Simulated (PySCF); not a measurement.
# [Ac(H2O)7]3+: forces at shaken geometries

How stiff is [Ac(H2O)7]3+? Its atoms are displaced at random by several amounts. The structure is generated, not taken from experiment.

Program: PySCF 2.14.0. Level of theory: BP86, Ac Stuttgart RSC 1997 with ECP60, O def2-SVP, H def2-SVP; scalar-relativistic core potentials, no spin–orbit coupling. These are calculated values, not measurements.

1 further run of the same task is left out (for a known fault of the program).

### 1 Where the work starts

22 atoms, charge 3, spin multiplicity 1.

Bond lengths: Ac1–O2 2.623 Å, Ac1–O5 2.623 Å, Ac1–O8 2.659 Å, Ac1–O11 2.644 Å, Ac1–O14 2.653 Å, Ac1–O17 2.653 Å, Ac1–O20 2.644 Å, O2–H3 0.987 Å, O2–H4 0.987 Å, O5–H6 0.987 Å, O5–H7 0.987 Å, O8–H9 0.984 Å, O8–H10 0.984 Å, O11–H12 0.984 Å, O11–H13 0.984 Å, O14–H15 0.984 Å, O14–H16 0.984 Å, O17–H18 0.984 Å and more. Angles: O2–Ac1–O5 179.9°, O2–Ac1–O8 90.0°, O2–Ac1–O11 90.0°, O2–Ac1–O14 90.0°, O2–Ac1–O17 90.0°, O2–Ac1–O20 90.0°, O5–Ac1–O8 90.0°, O5–Ac1–O11 90.0°, O5–Ac1–O14 90.0°, O5–Ac1–O17 90.0°, O5–Ac1–O20 90.0°, O8–Ac1–O11 72.0°, O8–Ac1–O14 143.9°, O8–Ac1–O17 143.9°, O8–Ac1–O20 72.0°, O11–Ac1–O14 71.9°, O11–Ac1–O17 144.0°, O11–Ac1–O20 144.1° and more.

Geometry (Å):

```xyz
22
charge 3, multiplicity 1
Ac    0.0000    0.0000    0.0000
O    -0.0014    0.0000    2.6229
H     0.7683    0.0000    3.2403
H    -0.7722    0.0000    3.2389
O    -0.0014    0.0000   -2.6229
H     0.7683    0.0000   -3.2403
H    -0.7722    0.0000   -3.2389
O     2.6589    0.0000    0.0000
H     3.2747    0.0000    0.7680
H     3.2747    0.0000   -0.7680
O     0.8154    2.5155    0.0000
H     0.9902    3.1014    0.7715
H     0.9902    3.1014   -0.7715
O    -2.1448    1.5622    0.0000
H    -2.6250    1.9449    0.7694
H    -2.6250    1.9449   -0.7694
O    -2.1448   -1.5622    0.0000
H    -2.6250   -1.9449    0.7694
H    -2.6250   -1.9449   -0.7694
O     0.8154   -2.5155    0.0000
H     0.9902   -3.1014    0.7715
H     0.9902   -3.1014   -0.7715
```

Formal oxidation states: Ac +3. An earlier session relaxed this geometry at BP86, Ac Stuttgart RSC 1997 with ECP60, O def2-SVP, H def2-SVP (singlet, point group C2v). Its vibrations showed it to be a saddle point, relaxed within its symmetry.

Its energy there is -909.658458 Eh.

### 2 Atoms moved at random, σ = 0.15 Å

Input file run.py (the lines that set the calculation):

```python
mol = gto.M(atom='''
Ac     0.22630    -0.04476    -0.18154
O      0.05682     0.33495     2.87862
H      0.70237     0.01354     3.09676
H     -0.80728     0.04944     3.18646
O      0.11920     0.07538    -2.61745
H      0.72516    -0.05332    -3.47100
H     -0.74603    -0.32337    -2.92081
O      2.57901     0.15579    -0.08882
H      3.32957     0.09884     0.74232
H      3.31869     0.04549    -0.83414
O      0.81279     2.71105     0.19982
H      0.96887     2.82049     1.04351
H      0.94677     2.96463    -0.74370
O     -2.11503     1.46410    -0.12337
H     -2.72121     1.82172     0.84256
H     -2.62128     1.79203    -0.58923
O     -2.23706    -1.58586    -0.10556
H     -2.70226    -1.80937     0.71592
H     -2.70354    -2.00024    -0.76955
O      0.71519    -2.53367    -0.18188
H      1.10587    -2.99953     0.81178
H      1.04705    -2.99736    -0.89069''',
    basis={'Ac': 'Stuttgart RSC 1997', 'O': 'def2-SVP', 'H': 'def2-SVP'},
    ecp={'Ac': 'Stuttgart RSC 1997'},
    charge=3, spin=0)
mf = dft.RKS(mol, xc='B88,P86')
mf.grids.atom_grid = (50, 194)  # f atoms: unpruned, at least (60, 302)
mf = mf.density_fit()  # fitting sets: Ac AutoAux, O def2-universal-JKFIT, H def2-universal-JKFIT
mf.conv_tol = 1e-08; mf.max_cycle = 55
mf.kernel(dm0)  # dm0: the density of the relaxed state
```

Launch:

```
$ OMP_NUM_THREADS=4 python run.py
```

Log:

```text
init E= -908.641896214307
  HOMO = -0.793255446951584  LUMO = -0.635690442390516  gap/eV = 4.28756
cycle= 1 E= -909.242453031683  delta_E= -0.601  |g|= 0.636  |ddm|= 1.78
  HOMO = -0.589123820132449  LUMO = -0.467543690232877  gap/eV = 3.30836
cycle= 2 E= -909.051034409848  delta_E= 0.191  |g|=  1.2  |ddm|= 1.29
  HOMO = -0.670209201999209  LUMO = -0.478656741131681  gap/eV = 5.21241
cycle= 3 E= -909.319025829095  delta_E= -0.268  |g|= 0.0969  |ddm|= 0.869
  HOMO = -0.672382034498912  LUMO = -0.484846566604829  gap/eV = 5.10310
cycle= 4 E= -909.320990964209  delta_E= -0.00197  |g|= 0.0246  |ddm|= 0.181
  HOMO = -0.67152834633599  LUMO = -0.48464505949937  gap/eV = 5.08535
cycle= 5 E= -909.321070441696  delta_E= -7.95e-05  |g|= 0.0104  |ddm|= 0.0715
  HOMO = -0.67192008526365  LUMO = -0.484419781425195  gap/eV = 5.10214
cycle= 6 E= -909.321088291542  delta_E= -1.78e-05  |g|= 0.00358  |ddm|= 0.014
  HOMO = -0.671893479673008  LUMO = -0.484532280753274  gap/eV = 5.09836
cycle= 7 E= -909.321090340855  delta_E= -2.05e-06  |g|= 0.000877  |ddm|= 0.00537
  HOMO = -0.671910781070873  LUMO = -0.484545566828558  gap/eV = 5.09847
cycle= 8 E= -909.32109045579  delta_E= -1.15e-07  |g|= 0.000314  |ddm|= 0.00201
  HOMO = -0.671917162375134  LUMO = -0.484542560608508  gap/eV = 5.09872
cycle= 9 E= -909.321090473602  delta_E= -1.78e-08  |g|= 8.29e-05  |ddm|= 0.000341
  HOMO = -0.671917906416986  LUMO = -0.484539031919226  gap/eV = 5.09884
cycle= 10 E= -909.321090474797  delta_E= -1.2e-09  |g|= 1.85e-05  |ddm|= 0.000221
  HOMO = -0.671918698734965  LUMO = -0.484542023345786  gap/eV = 5.09878
Extra cycle  E= -909.321090474667  delta_E= 1.3e-10  |g|= 3.26e-05  |ddm|= 5.23e-05
converged SCF energy = -909.321090474667
```

Run time: 28 s. Hardware: 4 threads of Arm Neoverse V1, shared host.

It gives: E = -909.321090 Eh (+9.180 eV from the relaxed state), HOMO -18.28 eV, LUMO -13.19 eV, Mulliken charge on Ac1 +0.93 e, largest force component 20.779 eV/Å. 

```
atom       Fx       Fy  Fz (eV/Å)
 Ac1   -2.863    1.160      1.565
  O2  -20.728   11.290    -10.197
  H3   20.779  -11.057      8.614
  H4    0.027   -0.482      1.120
  O5    0.754   -1.079     -2.589
  H6   -1.273    0.542      1.803
  H7    0.314    0.432     -0.256
  O8    6.290   -0.771      1.173
  H9   -2.668    0.403     -2.346
 H10   -1.774    0.358      1.206
 O11   -2.863   -4.421     -8.956
 H12    2.210    2.694      7.149
 H13    0.639    1.417      1.704
 O14   12.802   -8.462     18.851
 H15    2.843   -1.600     -3.429
 H16  -15.223    9.928    -15.471
 O17    2.955    2.290      2.694
 H18   -0.354   -0.171      0.340
 H19   -2.204   -1.984     -3.027
 O20    0.043    1.199      7.470
 H21   -1.472    1.235     -4.287
 H22    1.767   -2.921     -3.130
```

### 3 Atoms moved at random, σ = 0.15 Å

Input file run.py (the lines that set the calculation):

```python
mol = gto.M(atom='''
Ac     0.07471    -0.20420     0.15354
O     -0.13095     0.09262     2.54308
H      0.84508    -0.19429     3.22423
H     -0.81004    -0.09880     3.44144
O     -0.29095    -0.12122    -2.46026
H      0.71053    -0.08456    -3.44411
H     -0.83547    -0.05092    -3.50013
O      2.91544     0.01754     0.01841
H      3.28919     0.03896     0.79247
H      3.13492     0.15926    -0.85769
O      0.70901     2.45703     0.14338
H      1.03849     3.26398     1.05268
H      0.88421     2.90060    -0.53475
O     -2.21543     1.76064    -0.19278
H     -2.51718     2.09740     0.78929
H     -2.82069     2.06412    -0.71182
O     -1.95700    -1.61279    -0.12628
H     -2.72915    -1.92757     0.96620
H     -2.81038    -1.97484    -1.03218
O      1.29483    -2.48967    -0.28968
H      1.04737    -3.00665     0.85802
H      1.17347    -3.08663    -0.83304''',
    basis={'Ac': 'Stuttgart RSC 1997', 'O': 'def2-SVP', 'H': 'def2-SVP'},
    ecp={'Ac': 'Stuttgart RSC 1997'},
    charge=3, spin=0)
mf = dft.RKS(mol, xc='B88,P86')
mf.grids.atom_grid = (50, 194)  # f atoms: unpruned, at least (60, 302)
mf = mf.density_fit()  # fitting sets: Ac AutoAux, O def2-universal-JKFIT, H def2-universal-JKFIT
mf.conv_tol = 1e-08; mf.max_cycle = 55
mf.kernel(dm0)  # dm0: the density of the relaxed state
```

Launch:

```
$ OMP_NUM_THREADS=4 python run.py
```

Log:

```text
init E= -907.22262622356
  HOMO = -0.925795981990813  LUMO = -0.855691884184185  gap/eV = 1.90763
cycle= 1 E= -908.830286286756  delta_E= -1.61  |g|= 1.26  |ddm|= 1.79
  HOMO = -0.451860716293303  LUMO = -0.439489901348111  gap/eV = 0.33663
cycle= 2 E= -906.088821577872  delta_E= 2.74  |g|= 3.54  |ddm|= 3.14
  HOMO = -0.636251591334592  LUMO = -0.517120988497727  gap/eV = 3.24171
cycle= 3 E= -909.127886277237  delta_E= -3.04  |g|= 0.45  |ddm|= 2.56
  HOMO = -0.654469223397086  LUMO = -0.516425996756972  gap/eV = 3.75635
cycle= 4 E= -909.152971186921  delta_E= -0.0251  |g|= 0.309  |ddm|= 0.494
  HOMO = -0.646285614035854  LUMO = -0.519779096572173  gap/eV = 3.44242
cycle= 5 E= -909.170089533065  delta_E= -0.0171  |g|= 0.0869  |ddm|= 0.246
  HOMO = -0.64453386169064  LUMO = -0.518814421847227  gap/eV = 3.42100
cycle= 6 E= -909.171415296859  delta_E= -0.00133  |g|= 0.0307  |ddm|= 0.117
  HOMO = -0.646905024565509  LUMO = -0.518731873357519  gap/eV = 3.48777
cycle= 7 E= -909.171569733075  delta_E= -0.000154  |g|= 0.0124  |ddm|= 0.0273
  HOMO = -0.64672531782222  LUMO = -0.518914339422095  gap/eV = 3.47791
cycle= 8 E= -909.17159652563  delta_E= -2.68e-05  |g|= 0.00475  |ddm|= 0.0161
  HOMO = -0.646438527341854  LUMO = -0.519002614348179  gap/eV = 3.46771
cycle= 9 E= -909.171600091231  delta_E= -3.57e-06  |g|= 0.00207  |ddm|= 0.00614
  HOMO = -0.646526102671167  LUMO = -0.519053949375752  gap/eV = 3.46869
cycle= 10 E= -909.171601000346  delta_E= -9.09e-07  |g|= 0.000545  |ddm|= 0.00183
  HOMO = -0.646556977942446  LUMO = -0.519062982645957  gap/eV = 3.46929
cycle= 11 E= -909.171601051883  delta_E= -5.15e-08  |g|= 0.000232  |ddm|= 0.000936
  HOMO = -0.646540835124171  LUMO = -0.519069353134178  gap/eV = 3.46868
cycle= 12 E= -909.171601061556  delta_E= -9.67e-09  |g|= 6.7e-05  |ddm|= 0.000589
  HOMO = -0.646554660384432  LUMO = -0.519068554439083  gap/eV = 3.46907
Extra cycle  E= -909.171601058973  delta_E= 2.58e-09  |g|= 0.000131  |ddm|= 0.000368
converged SCF energy = -909.171601058973
```

It took 31 s on 4 threads of Arm Neoverse V1, shared host.

Result: E = -909.171601 Eh (+13.248 eV from the relaxed state), HOMO -17.59 eV, LUMO -14.12 eV, Mulliken charge on Ac1 +0.99 e, largest force component 14.837 eV/Å. 

```
atom      Fx       Fy  Fz (eV/Å)
 Ac1   0.070    1.401     -2.352
  O2   1.680   -2.411      7.323
  H3  -3.550    1.377     -2.713
  H4   1.916    0.970     -3.330
  O5   2.135    0.418     -8.095
  H6  -2.786   -0.197      4.004
  H7   0.877   -0.226      4.446
  O8  -8.071   -1.254     -3.862
  H9   5.251    0.597      6.522
 H10   2.536    0.728     -2.600
 O11  -1.131   -3.896     14.281
 H12  -1.414   -3.443     -3.916
 H13   2.563    6.895    -10.344
 O14   6.325   -2.968      9.460
 H15   0.808   -0.823     -3.309
 H16  -6.793    3.371     -5.948
 O17  -6.515   -2.777      0.852
 H18   2.818    1.107     -4.338
 H19   3.498    1.451      3.672
 O20   0.526    9.301     14.837
 H21   1.350    1.394     -5.172
 H22  -2.091  -11.015     -9.418
```

### 4 Atoms moved at random, σ = 0.1 Å

Input file run.py (the lines that set the calculation):

```python
mol = gto.M(atom='''
Ac     0.05069    -0.11779     0.11638
O     -0.20886    -0.18303     2.55772
H      0.83254     0.18354     3.02032
H     -0.69304     0.03249     3.21172
O      0.10028     0.01767    -2.72216
H      0.72419     0.03204    -3.14151
H     -0.89479    -0.04887    -3.20814
O      2.56793     0.01200     0.09748
H      3.28403     0.23519     0.82351
H      3.30821    -0.18379    -0.81993
O      0.85521     2.38149    -0.05507
H      0.96552     3.05916     0.80895
H      0.98349     3.04836    -0.64718
O     -2.10407     1.62261    -0.03934
H     -2.42582     1.94748     0.57339
H     -2.57496     1.95724    -0.83862
O     -2.25816    -1.56997     0.03878
H     -2.55005    -1.95904     0.84546
H     -2.58761    -1.90312    -0.71551
O      0.80827    -2.32363     0.05660
H      0.96433    -3.05870     0.80501
H      0.85267    -3.18132    -0.76784''',
    basis={'Ac': 'Stuttgart RSC 1997', 'O': 'def2-SVP', 'H': 'def2-SVP'},
    ecp={'Ac': 'Stuttgart RSC 1997'},
    charge=3, spin=0)
mf = dft.RKS(mol, xc='B88,P86')
mf.grids.atom_grid = (50, 194)  # f atoms: unpruned, at least (60, 302)
mf = mf.density_fit()  # fitting sets: Ac AutoAux, O def2-universal-JKFIT, H def2-universal-JKFIT
mf.conv_tol = 1e-08; mf.max_cycle = 55
mf.kernel(dm0)  # dm0: the density of the relaxed state
```

Launch:

```
$ OMP_NUM_THREADS=4 python run.py
```

Log:

```text
init E= -908.964928530478
  HOMO = -0.721275756246953  LUMO = -0.602028170048737  gap/eV = 3.24489
cycle= 1 E= -909.265421550453  delta_E= -0.3  |g|= 0.535  |ddm|=  1.3
  HOMO = -0.597596778887684  LUMO = -0.456378674860762  gap/eV = 3.84274
cycle= 2 E= -909.091019509813  delta_E= 0.174  |g|=  1.1  |ddm|= 1.12
  HOMO = -0.685110741385571  LUMO = -0.48445514218669  gap/eV = 5.46012
cycle= 3 E= -909.322220819139  delta_E= -0.231  |g|= 0.103  |ddm|= 0.742
  HOMO = -0.683658980779487  LUMO = -0.490403139411661  gap/eV = 5.25876
cycle= 4 E= -909.324027177276  delta_E= -0.00181  |g|= 0.0382  |ddm|= 0.121
  HOMO = -0.683796643793114  LUMO = -0.490262726158448  gap/eV = 5.26633
cycle= 5 E= -909.32427343607  delta_E= -0.000246  |g|= 0.0099  |ddm|= 0.0374
  HOMO = -0.68398362086183  LUMO = -0.490500677404455  gap/eV = 5.26494
cycle= 6 E= -909.324291000944  delta_E= -1.76e-05  |g|= 0.00279  |ddm|= 0.0223
  HOMO = -0.683838398799418  LUMO = -0.49048696229902  gap/eV = 5.26136
cycle= 7 E= -909.324292185743  delta_E= -1.18e-06  |g|= 0.00109  |ddm|= 0.0045
  HOMO = -0.683890999675775  LUMO = -0.490527943298165  gap/eV = 5.26168
cycle= 8 E= -909.324292397077  delta_E= -2.11e-07  |g|= 0.000218  |ddm|= 0.00222
  HOMO = -0.68390507735955  LUMO = -0.490523841929146  gap/eV = 5.26217
cycle= 9 E= -909.324292403791  delta_E= -6.71e-09  |g|= 9.95e-05  |ddm|= 0.000316
  HOMO = -0.683887996123748  LUMO = -0.490528936203354  gap/eV = 5.26157
Extra cycle  E= -909.324292398487  delta_E= 5.3e-09  |g|= 0.000196  |ddm|= 0.000243
converged SCF energy = -909.324292398487
```

Run time: 26 s. Hardware: 4 threads of Arm Neoverse V1, shared host.

Result: E = -909.324292 Eh (+9.093 eV from the relaxed state), HOMO -18.61 eV, LUMO -13.35 eV, Mulliken charge on Ac1 +0.99 e, largest force component 25.082 eV/Å. 

```
atom       Fx      Fy  Fz (eV/Å)
 Ac1   -1.362   2.066     -1.773
  O2   11.092  -0.732     -6.059
  H3   -4.020  -1.665     -1.537
  H4   -6.958   2.537      8.721
  O5  -25.082  -0.888     14.983
  H6   20.582   0.497    -15.413
  H7    4.382   0.314      0.902
  O8    5.021  -0.400     -2.097
  H9   -1.432  -0.388     -1.523
 H10   -2.966   0.748      3.684
 O11   -0.251  -0.625      6.737
 H12   -0.419  -2.507     -2.351
 H13    0.671   3.353     -4.274
 O14    9.802  -9.926    -18.654
 H15   -9.833   9.838     18.384
 H16    0.102  -0.060      0.318
 O17    4.203   3.932      3.402
 H18   -1.252  -1.254      1.168
 H19   -2.845  -2.717     -4.546
 O20    1.015  -7.748     -1.528
 H21   -0.254   2.042     -1.147
 H22   -0.196   3.582      2.602
```

### 5 Results

| σ (Å) | energy rise (eV) | harmonic estimate −½ F·u (eV) | largest force component (eV/Å) |
| --- | --- | --- | --- |
| 0.15 | 9.180 | 7.318 | 20.78 |
| 0.15 | 13.248 | 10.872 | 14.84 |
| 0.1 | 9.093 | 10.052 | 25.08 |

Every displacement raises the energy. For a harmonic well the rise equals −½ F·u; the two differ by at most 20 % here (a move with σ = 0.15 Å), from anharmonicity, the grid and the small forces left at the relaxed point. The bases are small and lack diffuse functions. Spin–orbit coupling is left out.
